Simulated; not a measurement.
# HfTi: a single-point run

The task is a single-point run on HfTi. The structure is shown as the input types it.

Method: DFT, r2SCAN, PAW with the program's default frozen-core files, scalar-relativistic.

## (1) The system as given

The structure is hexagonal, space group P-6m2 (No. 187). The conventional cell has a = 3.086 Å, b = 3.086 Å, c = 4.829 Å, α = 90.00°, β = 90.00°, γ = 120.00°. Around Hf (site symmetry -6m2) lie 6 Ti at 3.00 Å and 6 Hf at 3.09 Å. Around Ti (site symmetry -6m2) lie 6 Hf at 3.00 Å and 6 Ti at 3.09 Å.

Structure file:

```
CELL_PARAMETERS angstrom
3.08615 0.00000 0.00000
-1.54307 2.67268 0.00000
0.00000 0.00000 4.82926
ATOMIC_POSITIONS crystal
Hf 0.66667 0.33333 0.50000
Ti 0.33333 0.66667 0.00000
```

## (2) The run

Input file input.yaml:

```yaml
crystal:
  lattice:
    - [3.0861482988, 0.0, 0.0]
    - [-1.5430741494, 2.6726828266, 0.0]
    - [0.0, 0.0, 4.82925934]
  atoms:
    - { symbol: Hf, position: [0.6666666667, 0.3333333333, 0.5], spin: 0.05 }
    - { symbol: Ti, position: [0.3333333333, 0.6666666667, 0.0], spin: 0.05 }
magnetization:
  spin_polarized: true
  magnetic_field: 500
kpoints:
  mp_grid: { grid: [12, 12, 7] }
scf:
  occupations: { method: fermi_dirac, width: 0.05 }
  convergence: { dr2_threshold: 1.0e-10 }
  lower_state_search: "off"
  max_iter: 100
hamiltonian:
  xc: r2scan
  pseudopotentials: { kind: paw }
output:
  forces: true
  stress: true
  eigenvalues: true
basis:
  ecutwfc: "80 eV"
```

On the command line:

```bash
> dft run input.yaml --threads 1 --pin off --max-ram 3072MiB --backend cpu --events-out ev --progress --plain --runs-dir out
```

**Question.** How will this run end, and is anything wrong with its input?

The program finished normally, with warnings (cutoff below recommended, stability check not made). It gives a pressure of -323 GPa, which is large.

The suspect setting: basis.ecutwfc is 80 eV. The basis cutoff is far too low: the plane waves can't represent the orbitals near the cores. The potentials' recommended cutoff is 500 eV.

The test: delete basis.ecutwfc (the default then holds).

Run times: of two timed runs behind this (inputs of 2 atoms), the shorter took 9.3 s of wall time and the longer 57 s, on one thread of Arm Neoverse V2. The hosts were shared, so the times are rough. The program was a development build.
